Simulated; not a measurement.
# CoGe: magnetic states

Aim, for CoGe: see how the held total moment moves the results.

Computed with an electronic-structure code (DFT r2SCAN, scalar-relativistic, plane waves, PAW, unless a step's input says otherwise).

1 further run of the same task is left out (set aside as unsound or not needed). Runs told in other sessions of the task aren't counted.

**1. The structure to begin with**

Symmetry: Pm-3m, No. 221, cubic system. Conventional cell: a = 2.898 Å, b = 2.898 Å, c = 2.898 Å, α = 90.00°, β = 90.00°, γ = 90.00°. Co (site symmetry m-3m) is surrounded by 8 Ge at 2.51 Å. Ge (site symmetry m-3m) has 8 Co at 2.51 Å in its first shell of neighbours.

Structure file:

```
Co Ge
1.0
     2.89809    0.00000    0.00000
     0.00000    2.89809    0.00000
     0.00000    0.00000    2.89665
Co Ge
1 1
Direct
  0.00000 0.00000 0.00000
  0.50000 0.50000 0.50000
```

This cell was relaxed beforehand with the same method: volume 12.16 Å³/atom, gap on the mesh none (metal), site moments up to 1.0 μB.

This is a hypothetical structure, made by putting the elements on a prototype's sites.

**2. Held total moment set to 0 μB**

Input file input.yaml:

```yaml
crystal:
  lattice:
    - [2.8980918852, 0.0, 0.0]
    - [0.0, 2.8980918852, 0.0]
    - [0.0, 0.0, 2.8966496108]
  atoms:
    - { symbol: Co, position: [0.0, 0.0, 0.0] }
    - { symbol: Ge, position: [0.5, 0.5, 0.5] }
basis:
  ecutwfc: 500
kpoints:
  mp_grid: { grid: [16, 16, 12] }
hamiltonian:
  xc: r2scan
scf:
  occupations: { method: gaussian, width: 0.1 }
  lower_state_search: "off"
output:
  forces: true
  stress: true
  eigenvalues: true
magnetization:
  spin_polarized: true
  initial_magnetization: 0.0
  spin_locking: { lock_magnetization: hard }
```

Started as:

```console
$ dft run input.yaml --threads 1 --pin off --max-ram 2560MiB --backend cpu --events-out ev --progress --plain --runs-dir out
```

The program printed (excerpt; [...] marks lines left out):

```text
Warning: output.stress: scf.convergence.dr2_threshold = 1e-7 eV (the SCF's general default) is looser than the 2e-10 eV advised for a printed stress (1e-10 eV for each atom of the cell: 2). What an SCF threshold leaves in a stress goes as its square root, and in the free energy as the [...]
Warning: RAYON_NUM_THREADS=1 ignored (pool sized by the plan → 1); use --threads N
[...]
Pseudopotentials: kind: paw
Pseudopotential: Co, paw, valence charge 17, recommended cutoff 500 eV (meta_gga), Co.paw
Pseudopotential: Ge, paw, valence charge 14, recommended cutoff 500 eV (meta_gga), Ge.paw
Functional definition: r2SCAN
[...]
Crystal: 2 atoms, lattice volume = 24.329 Å³
Basis set: ecut = 500 eV, 619 PW (Γ), exchange–correlation on 96×96×96 points (64 copies of the dense FFT grid, shifted against one another)
Bands: 20, of which v1, the nominal top of the filled ones, is band 16 counted from 1 (15 counted from 0)
Symmetry: 16 space group operations
Space group: P4/mmm (ITA 123), of the structure as read, at distance tolerance 2.9e-5 Å
k-points: 315 of 3072
[...]
SCF iter   1: F=—  HF=-9435.382379 eV  |F-HF|=—  |Δ(HF+E_count)|=         —  Δρ=1.12e-1 (↑1.12e-1 ↓1.12e-1)  dr2=1.08e1  dr2_τ=2.20e-2  dr2_m=0.00e0  M=0.000 μB ∫|m|=0.000 μB  β_m=0.30  ethr=3.10e-3  ⟨swp⟩=4.2  Hψ=24225  notcnv=0
[...]
SCF iter  10: F=-9434.026786 eV  HF=-9434.026786 eV  |F-HF|=3.00e-10  |Δ(HF+E_count)|=   3.24e-9  Δρ=1.92e-6 (↑1.92e-6 ↓1.92e-6)  dr2=1.59e-9  dr2_τ=3.28e-11  dr2_m=0.00e0  M=0.000 μB ∫|m|=0.000 μB  ethr=3.15e-10  ⟨swp⟩=2.3  Hψ=19338  notcnv=0
[...]
SCF converged after 10 iterations
Stability checked in part: among states of this total moment the steps that led to this state did not find it unstable. No probe was made; neither looks for a lower state of another moment (fixed_total_moment; see scf.lower_state_search)
Magnetization: 0.0000 μB (15.5000 up, 15.5000 down)
Absolute magnetization: 0.0000 μB (∫|ρ↑−ρ↓|)
Spin contamination: 0.0000 ħ² per cell (⟨S²⟩ above its minimum at these occupations)
Per-site moments (μB) at R_I (Å): [(0.0, 1.03512952760532), (0.0, 1.03512952760532)]
Free energy (F): -9434.026786 eV
[...]
E sigma→0 (E₀):  -9434.019784 eV
Entropy (-TS):   -0.014004 eV (-7.002 meV/atom)
Fermi energy:    17.709678 (↑ 17.709678, ↓ 17.709678) eV
[...]
--- Forces (eV/Å), atoms counted from 1 ---
  atom   1  Co    -0.00000000     0.00000000     0.00000000
  atom   2  Ge     0.00000000     0.00000000     0.00000000
[...]
--- Stress (GPa, compression-positive) ---
       -3.837587       0.000000       0.000000
        0.000000      -3.837587       0.000000
        0.000000       0.000000      -3.897083
  P = ⅓ Tr σ = -3.8574 GPa (-38.574 kbar)
--- Band table (eV; the first three rows and the last of 630) ---
  k-point 0 ↑: bands = ["-80.4814", "-42.3545", "-42.3516", "-42.3516", "-8.1249", "-8.1243", "-7.9881", "-7.9881", "-7.9881", "3.0237", "14.7535", "14.7545", "16.7757", "16.7757", "16.7768", "20.7154", "20.7154", "20.7331", "27.2790", "27.2835"]
[...]
```

It took 51 s on 1 thread of AMD EPYC (Zen 3), shared host; peak memory 0.61 GiB.

Result: -4717.0099 eV/atom at zero smearing, pressure -3.86 GPa and no gap on the mesh. The log warns that no starting moments were given.

**3. Held total moment set to 0.38 μB**

Edit input.yaml of step 2 so:

```diff
@@ -23,3 +23,3 @@
   spin_polarized: true
-  initial_magnetization: 0.0
+  initial_magnetization: 0.38
   spin_locking: { lock_magnetization: hard }
```

Started as:

```console
$ dft run input.yaml --threads 1 --pin off --max-ram 2560MiB --backend cpu --events-out ev --progress --plain --runs-dir out
```

The program printed (excerpt; [...] marks lines left out):

```text
Warning: This run holds its total moment fixed (magnetization.spin_locking.lock_magnetization: hard) and mixes its density by anderson or broyden (scf.mixing.algorithm, typed or taken by auto). Slabs with a fixed moment have converged under broyden above another state at the same moment, [...]
Warning: output.stress: scf.convergence.dr2_threshold = 1e-7 eV (the SCF's general default) is looser than the 2e-10 eV advised for a printed stress (1e-10 eV for each atom of the cell: 2). What an SCF threshold leaves in a stress goes as its square root, and in the free energy as the [...]
Warning: RAYON_NUM_THREADS=1 ignored (pool sized by the plan → 1); use --threads N
[...]
Pseudopotentials: kind: paw
Pseudopotential: Co, paw, valence charge 17, recommended cutoff 500 eV (meta_gga), Co.paw
Pseudopotential: Ge, paw, valence charge 14, recommended cutoff 500 eV (meta_gga), Ge.paw
Functional definition: r2SCAN
[...]
Crystal: 2 atoms, lattice volume = 24.329 Å³
Basis set: ecut = 500 eV, 619 PW (Γ), exchange–correlation on 96×96×96 points (64 copies of the dense FFT grid, shifted against one another)
[...]
SCF converged after 18 iterations
Magnetization: 0.3800 μB (15.6900 up, 15.3100 down)
Absolute magnetization: 0.6203 μB (∫|ρ↑−ρ↓|, with the PAW one-centre terms)
Spin contamination: 0.0861 ħ² per cell (⟨S²⟩ above its minimum at these occupations)
Per-site moments (μB) at R_I (Å): [(0.49464038590743836, 1.03512952760532), (-0.035092733629573235, 1.03512952760532)]
Free energy (F): -9434.091366 eV
[...]
E sigma→0 (E₀):  -9434.084103 eV
Entropy (-TS):   -0.014527 eV (-7.264 meV/atom)
Fermi energy:    17.822560 (↑ 17.526223, ↓ 18.118897) eV
[...]
--- Forces (eV/Å), atoms counted from 1 ---
  atom   1  Co    -0.00000000     0.00000000     0.00000000
  atom   2  Ge     0.00000000     0.00000000     0.00000000
[...]
--- Stress (GPa, compression-positive) ---
       -2.671743       0.000000       0.000000
        0.000000      -2.671743       0.000000
        0.000000       0.000000      -2.374195
  P = ⅓ Tr σ = -2.5726 GPa (-25.726 kbar)
--- Band table (eV; the first three rows and the last of 630) ---
  k-point 0 ↑: bands = ["-80.9580", "-42.8284", "-42.8284", "-42.8103", "-8.0675", "-8.0670", "-7.9294", "-7.9294", "-7.9294", "3.0976", "14.2597", "14.2817", "16.5285", "16.5306", "16.5306", "20.7640", "20.7640", "20.7835", "27.1381", "27.1503"]
[...]
```

Run time: 2.6 min. Hardware: 1 thread of AMD EPYC (Zen 3), shared host; peak memory 0.66 GiB.

Result: -4717.0421 eV/atom at zero smearing, pressure -2.57 GPa and no gap on the mesh. Site moments in spheres: Co +0.49 μB; cell moment 0.38 μB. The log warns that the state wasn't tested for a lower one.

**4. Held total moment: 0.75 μB**

Edit input.yaml of step 3 so:

```diff
@@ -23,3 +23,3 @@
   spin_polarized: true
-  initial_magnetization: 0.38
+  initial_magnetization: 0.75
   spin_locking: { lock_magnetization: hard }
```

Started as:

```console
$ dft run input.yaml --threads 1 --pin off --max-ram 2560MiB --backend cpu --events-out ev --progress --plain --runs-dir out
```

The program printed (excerpt; [...] marks lines left out):

```text
Warning: This run holds its total moment fixed (magnetization.spin_locking.lock_magnetization: hard) and mixes its density by anderson or broyden (scf.mixing.algorithm, typed or taken by auto). Slabs with a fixed moment have converged under broyden above another state at the same moment, [...]
Warning: output.stress: scf.convergence.dr2_threshold = 1e-7 eV (the SCF's general default) is looser than the 2e-10 eV advised for a printed stress (1e-10 eV for each atom of the cell: 2). What an SCF threshold leaves in a stress goes as its square root, and in the free energy as the [...]
Warning: RAYON_NUM_THREADS=1 ignored (pool sized by the plan → 1); use --threads N
[...]
Pseudopotentials: kind: paw
Pseudopotential: Co, paw, valence charge 17, recommended cutoff 500 eV (meta_gga), Co.paw
Pseudopotential: Ge, paw, valence charge 14, recommended cutoff 500 eV (meta_gga), Ge.paw
Functional definition: r2SCAN
[...]
Crystal: 2 atoms, lattice volume = 24.329 Å³
Basis set: ecut = 500 eV, 619 PW (Γ), exchange–correlation on 96×96×96 points (64 copies of the dense FFT grid, shifted against one another)
[...]
SCF converged after 14 iterations
Magnetization: 0.7500 μB (15.8750 up, 15.1250 down)
Absolute magnetization: 1.0335 μB (∫|ρ↑−ρ↓|, with the PAW one-centre terms)
Spin contamination: 0.0965 ħ² per cell (⟨S²⟩ above its minimum at these occupations)
Per-site moments (μB) at R_I (Å): [(0.8864511067607691, 1.03512952760532), (-0.029617863223835604, 1.03512952760532)]
Free energy (F): -9434.211875 eV
[...]
E sigma→0 (E₀):  -9434.209886 eV
Entropy (-TS):   -0.003977 eV (-1.989 meV/atom)
Fermi energy:    18.048377 (↑ 17.750262, ↓ 18.346492) eV
[...]
--- Forces (eV/Å), atoms counted from 1 ---
  atom   1  Co    -0.00000000    -0.00000000     0.00000000
  atom   2  Ge     0.00000000    -0.00000000     0.00000000
[...]
--- Stress (GPa, compression-positive) ---
       -0.413849       0.000000       0.000000
        0.000000      -0.413849       0.000000
        0.000000       0.000000      -0.325621
  P = ⅓ Tr σ = -0.3844 GPa (-3.844 kbar)
--- Band table (eV; the first three rows and the last of 630) ---
  k-point 0 ↑: bands = ["-81.4302", "-43.2855", "-43.2843", "-43.2843", "-7.9842", "-7.9837", "-7.8455", "-7.8454", "-7.8454", "3.1249", "13.8580", "13.8599", "16.2127", "16.2136", "16.2136", "20.7731", "20.7731", "20.7903", "27.0337", "27.0380"]
[...]
```

It took 1.8 min on 1 thread of AMD EPYC (Zen 3), shared host; peak memory 0.65 GiB.

Read-out: -4717.1049 eV/atom at zero smearing, pressure -0.38 GPa and no gap on the mesh. Site moments in spheres: Co +0.89 μB; cell moment 0.75 μB. The log warns that the state wasn't tested for a lower one.

**5. Held total moment: 1.12 μB**

Edit input.yaml of step 4 so:

```diff
@@ -23,3 +23,3 @@
   spin_polarized: true
-  initial_magnetization: 0.75
+  initial_magnetization: 1.12
   spin_locking: { lock_magnetization: hard }
```

Started as:

```console
$ dft run input.yaml --threads 1 --pin off --max-ram 2560MiB --backend cpu --events-out ev --progress --plain --runs-dir out
```

The program printed (excerpt; [...] marks lines left out):

```text
Warning: This run holds its total moment fixed (magnetization.spin_locking.lock_magnetization: hard) and mixes its density by anderson or broyden (scf.mixing.algorithm, typed or taken by auto). Slabs with a fixed moment have converged under broyden above another state at the same moment, [...]
Warning: output.stress: scf.convergence.dr2_threshold = 1e-7 eV (the SCF's general default) is looser than the 2e-10 eV advised for a printed stress (1e-10 eV for each atom of the cell: 2). What an SCF threshold leaves in a stress goes as its square root, and in the free energy as the [...]
Warning: RAYON_NUM_THREADS=1 ignored (pool sized by the plan → 1); use --threads N
[...]
Pseudopotentials: kind: paw
Pseudopotential: Co, paw, valence charge 17, recommended cutoff 500 eV (meta_gga), Co.paw
Pseudopotential: Ge, paw, valence charge 14, recommended cutoff 500 eV (meta_gga), Ge.paw
Functional definition: r2SCAN
[...]
Crystal: 2 atoms, lattice volume = 24.329 Å³
Basis set: ecut = 500 eV, 619 PW (Γ), exchange–correlation on 96×96×96 points (64 copies of the dense FFT grid, shifted against one another)
[...]
this state was not tested for a lower state beside it, because the mixer in use, unlike msr1, does not test its closes by its own steps (another_mixer; see scf.mixing.algorithm and scf.lower_state_search)
SCF converged after 14 iterations
Magnetization: 1.1200 μB (16.0600 up, 14.9400 down)
Absolute magnetization: 1.2524 μB (∫|ρ↑−ρ↓|, with the PAW one-centre terms)
Spin contamination: 0.0409 ħ² per cell (⟨S²⟩ above its minimum at these occupations)
Per-site moments (μB) at R_I (Å): [(1.133647355093471, 1.03512952760532), (0.0465650023137469, 1.03512952760532)]
Free energy (F): -9434.201852 eV
[...]
E sigma→0 (E₀):  -9434.200293 eV
Entropy (-TS):   -0.003119 eV (-1.560 meV/atom)
Fermi energy:    17.840163 (↑ 18.172259, ↓ 17.508067) eV
[...]
--- Forces (eV/Å), atoms counted from 1 ---
  atom   1  Co    -0.00000000    -0.00000000     0.00000000
  atom   2  Ge     0.00000000    -0.00000000     0.00000000
[...]
--- Stress (GPa, compression-positive) ---
        1.510256       0.000000       0.000000
        0.000000       1.510256       0.000000
        0.000000       0.000000       1.206171
  P = ⅓ Tr σ = 1.4089 GPa (14.089 kbar)
--- Band table (eV; the first three rows and the last of 630) ---
[... band rows left out ...]
[...]
```

Wall time 2.1 min (1 thread of AMD EPYC (Zen 3), shared host); peak memory 0.68 GiB.

Result: -4717.1001 eV/atom at zero smearing, pressure 1.41 GPa and no gap on the mesh. Site moments in spheres: Co +1.13 μB; cell moment 1.12 μB. The log warns that the state wasn't tested for a lower one.

**6. Held total moment set to 1.5 μB**

Edit input.yaml of step 5 so:

```diff
@@ -23,3 +23,3 @@
   spin_polarized: true
-  initial_magnetization: 1.12
+  initial_magnetization: 1.5
   spin_locking: { lock_magnetization: hard }
```

Started as:

```console
$ dft run input.yaml --threads 1 --pin off --max-ram 2560MiB --backend cpu --events-out ev --progress --plain --runs-dir out
```

The program printed (excerpt; [...] marks lines left out):

```text
Warning: This run holds its total moment fixed (magnetization.spin_locking.lock_magnetization: hard) and mixes its density by anderson or broyden (scf.mixing.algorithm, typed or taken by auto). Slabs with a fixed moment have converged under broyden above another state at the same moment, [...]
Warning: output.stress: scf.convergence.dr2_threshold = 1e-7 eV (the SCF's general default) is looser than the 2e-10 eV advised for a printed stress (1e-10 eV for each atom of the cell: 2). What an SCF threshold leaves in a stress goes as its square root, and in the free energy as the [...]
Warning: RAYON_NUM_THREADS=1 ignored (pool sized by the plan → 1); use --threads N
[...]
Pseudopotentials: kind: paw
Pseudopotential: Co, paw, valence charge 17, recommended cutoff 500 eV (meta_gga), Co.paw
Pseudopotential: Ge, paw, valence charge 14, recommended cutoff 500 eV (meta_gga), Ge.paw
Functional definition: r2SCAN
[...]
Crystal: 2 atoms, lattice volume = 24.329 Å³
Basis set: ecut = 500 eV, 619 PW (Γ), exchange–correlation on 96×96×96 points (64 copies of the dense FFT grid, shifted against one another)
[...]
this state was not tested for a lower state beside it, because the mixer in use, unlike msr1, does not test its closes by its own steps (another_mixer; see scf.mixing.algorithm and scf.lower_state_search)
SCF converged after 15 iterations
Magnetization: 1.5000 μB (16.2500 up, 14.7500 down)
Absolute magnetization: 1.5689 μB (∫|ρ↑−ρ↓|, with the PAW one-centre terms)
Spin contamination: 0.0393 ħ² per cell (⟨S²⟩ above its minimum at these occupations)
Per-site moments (μB) at R_I (Å): [(1.4161041577332971, 1.03512952760532), (0.099997133959491, 1.03512952760532)]
Free energy (F): -9434.003836 eV
[...]
E sigma→0 (E₀):  -9434.000878 eV
Entropy (-TS):   -0.005916 eV (-2.958 meV/atom)
Fermi energy:    17.777560 (↑ 18.444606, ↓ 17.110515) eV
[...]
--- Forces (eV/Å), atoms counted from 1 ---
  atom   1  Co    -0.00000000     0.00000000     0.00000000
  atom   2  Ge     0.00000000    -0.00000000     0.00000000
[...]
--- Stress (GPa, compression-positive) ---
        7.032534       0.000000       0.000000
        0.000000       7.032534       0.000000
        0.000000       0.000000       7.094326
  P = ⅓ Tr σ = 7.0531 GPa (70.531 kbar)
--- Band table (eV; the first three rows and the last of 630) ---
[... band rows left out ...]
[...]
```

Wall time 2.4 min (1 thread of AMD EPYC (Zen 3), shared host); peak memory 0.68 GiB.

Result: -4717.0004 eV/atom at zero smearing, pressure 7.05 GPa and no gap on the mesh. Site moments in spheres: Co +1.42, Ge +0.10 μB; cell moment 1.50 μB. The log warns that the state wasn't tested for a lower one.

**7. Held total moment set to 1.88 μB**

Edit input.yaml of step 6 so:

```diff
@@ -23,3 +23,3 @@
   spin_polarized: true
-  initial_magnetization: 1.5
+  initial_magnetization: 1.88
   spin_locking: { lock_magnetization: hard }
```

Started as:

```console
$ dft run input.yaml --threads 1 --pin off --max-ram 2560MiB --backend cpu --events-out ev --progress --plain --runs-dir out
```

The program printed (excerpt; [...] marks lines left out):

```text
Warning: This run holds its total moment fixed (magnetization.spin_locking.lock_magnetization: hard) and mixes its density by anderson or broyden (scf.mixing.algorithm, typed or taken by auto). Slabs with a fixed moment have converged under broyden above another state at the same moment, [...]
Warning: output.stress: scf.convergence.dr2_threshold = 1e-7 eV (the SCF's general default) is looser than the 2e-10 eV advised for a printed stress (1e-10 eV for each atom of the cell: 2). What an SCF threshold leaves in a stress goes as its square root, and in the free energy as the [...]
Warning: RAYON_NUM_THREADS=1 ignored (pool sized by the plan → 1); use --threads N
[...]
Pseudopotentials: kind: paw
Pseudopotential: Co, paw, valence charge 17, recommended cutoff 500 eV (meta_gga), Co.paw
Pseudopotential: Ge, paw, valence charge 14, recommended cutoff 500 eV (meta_gga), Ge.paw
Functional definition: r2SCAN
[...]
Crystal: 2 atoms, lattice volume = 24.329 Å³
Basis set: ecut = 500 eV, 619 PW (Γ), exchange–correlation on 96×96×96 points (64 copies of the dense FFT grid, shifted against one another)
[...]
this state was not tested for a lower state beside it, because the mixer in use, unlike msr1, does not test its closes by its own steps (another_mixer; see scf.mixing.algorithm and scf.lower_state_search)
SCF converged after 16 iterations
Magnetization: 1.8800 μB (16.4400 up, 14.5600 down)
Absolute magnetization: 1.9223 μB (∫|ρ↑−ρ↓|, with the PAW one-centre terms)
Spin contamination: 0.0415 ħ² per cell (⟨S²⟩ above its minimum at these occupations)
Per-site moments (μB) at R_I (Å): [(1.7088100299612705, 1.03512952760532), (0.15086320665757738, 1.03512952760532)]
Free energy (F): -9433.711971 eV
[...]
E sigma→0 (E₀):  -9433.707178 eV
Entropy (-TS):   -0.009586 eV (-4.793 meV/atom)
Fermi energy:    17.916607 (↑ 18.800799, ↓ 17.032416) eV
[...]
--- Forces (eV/Å), atoms counted from 1 ---
  atom   1  Co    -0.00000000     0.00000000     0.00000000
  atom   2  Ge     0.00000000    -0.00000000     0.00000000
[...]
--- Stress (GPa, compression-positive) ---
       13.163582       0.000000       0.000000
        0.000000      13.163582       0.000000
        0.000000       0.000000      13.642628
  P = ⅓ Tr σ = 13.3233 GPa (133.233 kbar)
--- Band table (eV; the first three rows and the last of 630) ---
[... band rows left out ...]
[...]
```

Wall time 2.2 min (1 thread of AMD EPYC (Zen 3), shared host); peak memory 0.68 GiB.

Read-out: -4716.8536 eV/atom at zero smearing, pressure 13.32 GPa and no gap on the mesh. Site moments in spheres: Co +1.71, Ge +0.15 μB; cell moment 1.88 μB. The log warns that the state wasn't tested for a lower one.

(Continued in part 2 of 2.)
